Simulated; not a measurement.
# NBrO (nitrosyl bromide): MP2/def2-TZVP

Aim: the electronic atomisation energy of NBrO (nitrosyl bromide) at MP2/def2-TZVP, from 4 runs. 

Program for the calculation: unnamed code.

48 further runs of the same task are left out: 48 set aside as unsound or not needed.

### 1 Starting point

NBrO has 3 atoms, charge 0, and is taken as a singlet. SMILES: `O=NBr`. The shape is that of a PBE0-D4/def2-TZVP optimisation.

Bond lengths: O1–N2 1.126 Å, N2–Br3 2.117 Å. Angles: O1–N2–Br3 114.9°.

### 2 A single-point energy at MP2/def2-TZVP

input.yaml reads:

```yaml
crystal:
  periodic: [false, false, false]
  atoms:
    - {symbol: O, position_ang: [0.941780, -0.646800, 0.448530]}
    - {symbol: "N", position_ang: [-0.044940, -0.636480, -0.092930]}
    - {symbol: Br, position_ang: [-0.896840, 1.283280, -0.355590]}
basis:
  gaussian: {orbitals: def2-TZVP}
correlation: {method: mp2, frozen_orbitals: {Br: 9, "N": 1, O: 1}}
accuracy: high
```

Launch:

```
$ dft run input.yaml --threads 1 --pin off --max-ram 3480MiB --events-out events.jsonl --progress --plain --runs-dir runs
```

The log of the run:

```text
Warning: RAYON_NUM_THREADS=1 ignored (pool sized by the plan → 1); use --threads N
Functional definition: HF
  name "HF"
  exchange = exact_x
  correlation = 0
1633 factors; integrals over basis functions are off by at most 4.8e-9 eV
mean field evaluation 1: about -73514.1165 eV, gradient 2.9e1 eV
mean field evaluation 2: about -73514.2266 eV, gradient 3.0e1 eV
mean field evaluation 4: about -73516.2947 eV, gradient 3.1e0 eV
mean field evaluation 8: about -73516.3685 eV, gradient 1.0e0 eV
mean field evaluation 16: about -73516.3830 eV, gradient 1.1e-8 eV
mean field -73516.38299009 eV, -2701.6772436917 hartree, gradient 1.8e-8 eV, S^2 0.000000; 0 other end points of the search recorded, 0 dependent functions left out; unrestricted orbitals would lower it
11 core orbitals not correlated: weight in the atoms' cores, before any rotation towards them, 1.000 or more for the frozen orbitals, at most 0.000 for the correlated occupied ones
reference -73516.38299009 eV, -2701.6772436917 hartree; 14, 14 occupied and 85, 85 virtual orbitals, 1633 factors
second order -19.50566589 eV of doubles, -0.00000000 eV of singles
Total energy: -73535.88865599 eV, -2702.3940636919 hartree
```

Run time: 4.5 s. Hardware: 1 thread of Arm Neoverse V1, shared host; peak memory 0.27 GiB.

### 3 The Br atom at the same level

job.yaml reads:

```yaml
crystal:
  periodic: [false, false, false]
  atoms:
    - symbol: Br
      position_ang: [0.000000, 0.000000, 0.000000]
basis:
  gaussian:
    orbitals: def2-TZVP
accuracy: high
magnetization:
  spin_polarized: true
  initial_magnetization: 1
correlation:
  method: mp2
  frozen_orbitals: {Br: 9}
```

Run the same way, it converges to -2572.64331 Eh (log not shown).

### 4 The N atom

input.yaml reads:

```yaml
crystal:
  periodic: [false, false, false]
  atoms:
    - symbol: N
      position_ang: [0.000000, 0.000000, 0.000000]
basis:
  gaussian:
    orbitals: def2-TZVP
magnetization:
  spin_polarized: true
  initial_magnetization: 3
correlation:
  method: mp2
  frozen_orbitals: {"N": 1}
accuracy: high
```

Run the same way, it converges to -54.49761 Eh (log not shown).

### 5 The O atom at the same level

run.yaml reads:

```yaml
basis:
  gaussian: {orbitals: def2-TZVP}
crystal:
  periodic: [false, false, false]
  atoms:
    - {symbol: O, position_ang: [0.000000, 0.000000, 0.000000]}
magnetization: {spin_polarized: true, initial_magnetization: 2}
correlation: {method: mp2, frozen_orbitals: {O: 1}}
accuracy: high
```

Run the same way, it converges to -74.95729 Eh (log not shown).

### 6 Outcome

Level: MP2/def2-TZVP, 11 core orbitals frozen.

```
                                              quantity           value
                                molecule: total energy  -2702.39406 Eh
molecule: correlation energy (11 core orbitals frozen)      -716.8 mEh
                                 Br atom: total energy  -2572.64331 Eh
  Br atom: correlation energy (9 core orbitals frozen)      -245.2 mEh
            Br atom: ⟨S²⟩ of the reference determinant           0.759
                                  N atom: total energy    -54.49761 Eh
    N atom: correlation energy (1 core orbital frozen)       -94.9 mEh
             N atom: ⟨S²⟩ of the reference determinant           3.758
                                  O atom: total energy    -74.95729 Eh
    O atom: correlation energy (1 core orbital frozen)      -141.7 mEh
             O atom: ⟨S²⟩ of the reference determinant           2.008
                         electronic atomisation energy        8.050 eV
```

**Reading.** Taking the molecule apart into free atoms costs 8.05 eV (777 kJ/mol), before zero-point energy and without spin-orbit coupling. The restricted solution (molecule) is unstable to spin breaking: an unrestricted one lies lower.
